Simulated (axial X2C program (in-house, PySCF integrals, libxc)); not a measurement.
# RuAl: from the state search to constants, part 2 of 2

Computed with an in-house X2C program for linear molecules on PySCF integrals; all-electron X2C, Ru dyall-cv3z, Al dyall-v3z. The steps go on from the part before.

**9. PBE0, 2c**

State followed: Ω = 3/2 (excess of +ω over −ω: ω = 1/2, ω = -3/2, ω = 5/2). The scan is laid around 2.286 Å, a first estimate of the minimum, and this SCF restarts from the orbitals of the search.

Output at 2.286 Å:

```text
two-component X2C + atomic mean field  PBE0
basis functions 199  fitting functions 979  grid points 5078
iter        total energy     max residual
   1      -4770.972189549     5.00e-06
   2      -4770.972189549     1.37e-05
converged
one-electron -6844.36641772  Coulomb 2096.25639205  exact exchange -37.62013003  xc functional -115.38557378  nuclear repulsion 132.41004578  atomic mean-field constant -2.26650584
```

Along the bond, energies from the lowest point:

```csv
R (Å),E (eV),μ (D),HOMO (eV),LUMO (eV),iterations
1.989,0.6045,-0.58,-4.73,-2.37,15
2.080,0.2269,-0.68,-4.78,-2.29,14
2.149,0.0773,-0.75,-4.80,-2.32,14
2.217,0.0095,-0.82,-4.81,-2.34,16
2.286,0.0000,-0.88,-4.81,-2.34,2
2.366,0.0342,-0.93,-4.81,-2.31,16
2.446,0.0916,-0.91,-4.79,-2.25,18
2.549,0.1815,-0.73,-4.76,-2.17,17
2.675,0.3190,-0.43,-4.75,-2.08,16
2.857,0.5603,0.08,-4.72,-1.94,15
```

Dipoles are positive if Al is the positive end.

Outer spinors at the reference distance:

```csv
ω,occupied,ε (eV),atomic character,λ mixture
1/2,yes,-9.06,"52% Al s, 23% Ru d, 15% Ru s",100% σ
-1/2,yes,-9.04,"54% Al s, 19% Ru d, 15% Ru s",100% σ
-3/2,yes,-8.10,100% Ru d,100% δ
5/2,yes,-7.84,99% Ru d,100% δ
-1/2,yes,-7.04,"92% Ru d, 5% Al p","99% π, 1% σ"
3/2,yes,-6.92,"92% Ru d, 5% Al p","99% π, 1% δ"
1/2,yes,-6.71,"71% Ru d, 15% Ru s, 9% Al s","98% σ, 2% π"
1/2,yes,-5.78,"83% Ru d, 12% Al p, 2% Al d","98% π, 2% σ"
-3/2,yes,-5.67,"83% Ru d, 13% Al p, 2% Al d",100% π
-1/2,yes,-4.98,"59% Ru d, 20% Al p, 12% Al s","99% σ, 1% π"
1/2,yes,-4.81,"50% Al p, 32% Ru s, 9% Ru p",100% σ
-1/2,no,-2.34,"42% Ru s, 36% Al p, 16% Ru d",100% σ
3/2,no,-2.13,"96% Ru d, 2% Al p","97% δ, 3% π"
-5/2,no,-1.91,98% Ru d,100% δ
-1/2,no,-1.80,"50% Al p, 44% Ru p, 5% Ru d",100% π
```

PBE0 fields in the half plane through the axis: z from -2.4 to 4.5 Å across, distance from the axis 0.15 to 2.25 Å upwards; Ru lies at z = 0 and Al at z = 2.286 Å; the ELF is damped to zero where the density is low.

log10 density (e/bohr³). Ten even steps from '0' (-4.10 ) to '9' (1.72 ):
```
000111112222222211111100
001112222222222222221110
011222333333333333222211
112233334433333333332221
112334444444444444333222
122344566655444444443322
122345677765545665443322
123345679765556886444332
```

ELF. Ten even steps from '0' (0.00 ) to '9' (0.99 ):
```
000011111122111122332100
000112112223333345676520
001122222234444568898863
011222222234565678999986
011222233234565447999998
011223456544551001799999
111224674764520661199999
111224716174414867079999
```

Re = 2.265 Å, ωe = 338 cm⁻¹, ωexe = 6.36 cm⁻¹, Be = 0.154 cm⁻¹, De = 2.33 eV, μ = -0.86 D.

**10. HF, 2c**

The SCF at the reference distance of 2.286 Å:

```text
two-component X2C + atomic mean field  HF
basis functions 199  fitting functions 979  grid points 5078
iter        total energy     max residual
   1      -4768.447005856     3.51e-01
   2      -4768.472933848     5.21e-03
   3      -4768.474630621     5.07e-03
   4      -4768.475240705     3.16e-03
   5      -4768.475759207     2.33e-03
   6      -4768.476266078     2.17e-03
   7      -4768.476709152     2.29e-03
   8      -4768.476572257     2.22e-03
   9      -4768.475808592     1.79e-03
  10      -4768.475218604     1.16e-03
  11      -4768.474914858     6.48e-04
  12      -4768.474756191     8.43e-04
  13      -4768.474899634     6.64e-04
  14      -4768.475035153     7.98e-04
  15      -4768.475017228     7.17e-04
  16      -4768.475028002     6.26e-04
  17      -4768.475058098     5.84e-04
  18      -4768.475301154     2.98e-04
  19      -4768.475374958     3.25e-04
  20      -4768.475405417     2.69e-04
  21      -4768.475447017     4.28e-04
  22      -4768.475451558     4.25e-04
  23      -4768.447005856     4.46e-01
  24      -4768.472941624     8.30e-03
  25      -4768.474733980     2.84e-02
  26      -4768.475647595     1.90e-02
  27      -4768.476274743     3.86e-03
  28      -4768.477948603     3.62e-02
  29      -4768.480451838     7.86e-02
  30      -4768.483775323     7.48e-02
  31      -4768.489225424     5.18e-02
  32      -4768.493988082     1.79e-02
  33      -4768.495223392     6.03e-03
  34      -4768.497053092     4.79e-03
  35      -4768.498502594     5.35e-03
  36      -4768.499228906     2.24e-03
  37      -4768.499474399     2.41e-03
  38      -4768.499673889     9.29e-04
  39      -4768.499711641     7.06e-04
  40      -4768.499744105     5.54e-04
  41      -4768.499746392     2.20e-04
  42      -4768.499747380     1.02e-04
  43      -4768.499747745     9.85e-05
  44      -4768.499748170     8.85e-05
  45      -4768.499748455     4.24e-05
  46      -4768.499748660     4.31e-05
  47      -4768.499748783     4.10e-05
  48      -4768.499748900     3.78e-05
  49      -4768.499749044     3.93e-05
  50      -4768.499749242     6.07e-05
  51      -4768.499749507     8.88e-05
  52      -4768.499749847     1.15e-04
  53      -4768.499750264     1.32e-04
  54      -4768.499750765     1.31e-04
  55      -4768.499751329     1.04e-04
  56      -4768.499751842     5.69e-05
  57      -4768.499752145     5.29e-05
  58      -4768.499752245     2.71e-05
  59      -4768.499752265     1.09e-05
  60      -4768.499752270     5.96e-06
  61      -4768.499752272     3.12e-06
  62      -4768.499752273     1.66e-06
converged
one-electron -6841.97155009  Coulomb 2093.97342522  exact exchange -150.64516734  xc functional 0.00000000  nuclear repulsion 132.41004578  atomic mean-field constant -2.26650584
```

No constants are quoted: the dipole of the solution doesn't run smoothly along the scan, a sign that its character may change, so the fit is set aside.

**11. PBE, 2c**

The SCF at the reference distance of 2.286 Å:

```text
two-component X2C + atomic mean field  PBE
basis functions 199  fitting functions 979  grid points 5078
iter        total energy     max residual
   1      -4770.908545019     1.18e-01
   2      -4770.905225206     1.96e-02
   3      -4770.755760120     7.32e-02
   4      -4770.912052546     3.67e-03
   5      -4770.912213250     3.49e-03
   6      -4770.912477402     1.02e-03
   7      -4770.912496550     1.36e-04
   8      -4770.912497057     5.43e-05
   9      -4770.912497079     6.21e-05
  10      -4770.912497170     1.40e-05
  11      -4770.912497176     1.37e-06
  12      -4770.912497176     4.59e-07
converged
one-electron -6843.75932460  Coulomb 2095.60611621  exact exchange 0.00000000  xc functional -152.90282872  nuclear repulsion 132.41004578  atomic mean-field constant -2.26650584
```

Re = 2.287 Å, ωe = 352 cm⁻¹, ωexe = 1.95 cm⁻¹, Be = 0.151 cm⁻¹, De = 3.00 eV, μ = -0.69 D.

**12. MP2 and beyond, 2c**

Correlated methods: 11 electrons correlated (frozen shells, counted by type: Ru 4 s, 3 p, 1 d; Al 2 s, 1 p), 263 virtual spinors in MP2, 90 natural virtuals in coupled cluster.

Output of the correlated part at 2.286 Å:

```text
correlated 11  virtual 263  natural virtual 90  E(MP2) -0.288924434  MP2 remainder -0.017186968
iter   CCSD correlation   residual
   1     -0.267646303   1.71e-01
   2     -0.277998143   9.35e-02
   3     -0.284583646   5.92e-02
   4     -0.286798286   3.29e-02
   5     -0.288691186   1.79e-02
   6     -0.289033343   7.19e-03
   7     -0.289099652   3.69e-03
   8     -0.289154221   2.37e-03
   9     -0.289123195   1.52e-03
  10     -0.289146701   7.42e-04
  11     -0.289133768   3.55e-04
  12     -0.289137645   1.68e-04
  13     -0.289137944   7.43e-05
  14     -0.289137393   3.38e-05
  15     -0.289137268   1.63e-05
  16     -0.289137078   8.13e-06
  17     -0.289136877   4.22e-06
  18     -0.289136788   2.45e-06
  19     -0.289136710   1.51e-06
  20     -0.289136692   9.72e-07
(T) -0.017364301  T1 0.0955  D1 0.2450  max T2 0.071
```

MP2: No constants are quoted: the dipole of the HF reference doesn't run smoothly along the scan, a sign that its character may change, so the fit is set aside.

CCSD: No constants are quoted: the dipole of the HF reference doesn't run smoothly along the scan, a sign that its character may change, so the fit is set aside.

CCSD(T): No constants are quoted: the dipole of the HF reference doesn't run smoothly along the scan, a sign that its character may change, so the fit is set aside.

**13. A higher determinant, 2c**

State: Ω = 7/2 (excess of +ω over −ω: 2 × ω = 1/2, ω = 5/2).

Output at the reference distance:

```text
two-component X2C + atomic mean field  PBE0
basis functions 199  fitting functions 979  grid points 5078
iter        total energy     max residual
   1      -4770.961680962     1.02e-05
   2      -4770.961680974     1.53e-05
   3      -4770.961680976     1.06e-05
   4      -4770.961680981     4.50e-06
   5      -4770.961680983     1.76e-06
converged
one-electron -6845.47271453  Coulomb 2097.37791848  exact exchange -37.62261660  xc functional -115.38780828  nuclear repulsion 132.41004578  atomic mean-field constant -2.26650584
```

```csv
R (Å),E above the lowest PBE0 point (eV)
1.989,0.966
2.080,0.554
2.149,0.383
2.217,0.301
2.286,0.286
2.366,0.331
2.446,0.424
2.549,0.589
2.675,0.830
```

Re = 2.269 Å, ωe = 382 cm⁻¹, ωexe = 1.56 cm⁻¹, Be = 0.1534 cm⁻¹, μ = 0.24 D. Te = 0.29 eV. As a difference of two determinants it need not be a gap between pure terms.

**14. The 2c curves together**

Energy (eV) of the followed determinant, 2c, from each level's lowest point:

```csv
R (Å),PBE0,HF (dipole not smooth),MP2 (HF's dipole not smooth),CCSD (HF's dipole not smooth),CCSD(T) (HF's dipole not smooth),PBE
1.989,0.605,1.534,0.277,n/a,n/a,0.708
2.080,0.227,1.189,0.658,0.631,0.589,0.292
2.149,0.077,0.829,0.417,0.389,0.355,0.116
2.217,0.010,0.552,0.230,0.207,0.180,0.026
2.286,0.000,0.347,0.099,0.090,0.071,0.000
2.366,0.034,0.181,0.022,0.025,0.017,0.026
2.446,0.092,0.077,0.000,0.000,0.000,0.096
2.549,0.182,0.011,0.033,0.026,0.038,0.223
2.675,0.319,0.000,0.138,n/a,n/a,0.413
2.857,0.560,0.059,0.364,n/a,n/a,0.713
```

The whole job took 6.5 min on 1 thread of Arm Neoverse V1, shared host; peak memory 0.73 GiB.

**15. What came out**

This closing draws on all 2 parts.

Lowest determinant that the search found at its distance, spin-free: M_S = 3/2, Λ = 0 (beyond closed shells: σα, δ+α, δ-α).

Lowest determinant that the search found at its distance, 2c: Ω = 3/2 (excess of +ω over −ω: ω = 1/2, ω = -3/2, ω = 5/2).

| Hamiltonian | level | Re (Å) | ωe (cm⁻¹) | De (eV) | μ (D) |
| --- | --- | --- | --- | --- | --- |
| spin-free | PBE0 | 2.264 | 340 | 2.45 | -0.86 |
| spin-free | PBE | 2.286 | 352 | 3.06 | -0.69 |
| 2c | PBE0 | 2.265 | 338 | 2.33 | -0.86 |
| 2c | PBE | 2.287 | 352 | 3.00 | -0.69 |

Dipoles are positive if Al is the positive end. No constants: spin-free HF (too few points lie around the minimum for a second fit to confirm the first); spin-free MP2 (the reference is strongly spin-contaminated); spin-free CCSD (too few points lie around the minimum for a second fit to confirm the first); spin-free CCSD(T) (too few points lie around the minimum for a second fit to confirm the first); 2c HF (the dipole of the solution doesn't run smoothly along the scan, a sign that its character may change, so the fit is set aside); 2c MP2 (the dipole of the HF reference doesn't run smoothly along the scan, a sign that its character may change, so the fit is set aside); 2c CCSD (the dipole of the HF reference doesn't run smoothly along the scan, a sign that its character may change, so the fit is set aside); 2c CCSD(T) (the dipole of the HF reference doesn't run smoothly along the scan, a sign that its character may change, so the fit is set aside).

Time per point (s) on 1 thread of Arm Neoverse V1, shared host (2c runs); the times are rough: PBE0 1.2, PBE 0.53.

**Reading.** At PBE0, going from spin-free to two-component changes Re by +1 mÅ, ωe by -0.5 %, which is small (part of it comes from the scalar share of the two-electron terms). De moves by -0.12 eV; both De rest on single-determinant atoms, which can miss part of an open shell's spin–orbit lowering.

De refers to Ru + Al, each in the lowest determinant found, which need not be this curve's own limit. The state is a single determinant with fixed occupations, the lowest that a limited PBE0 search found. De is counted from the lowest determinant-based energies of the atoms at the same level, without counterpoise correction. Density functionals use the spin component along the axis (collinear). With several unpaired electrons one determinant need not be a pure state. At some level an empty orbital lies below a filled one. The spin-free determinant is spin-contaminated at some levels.
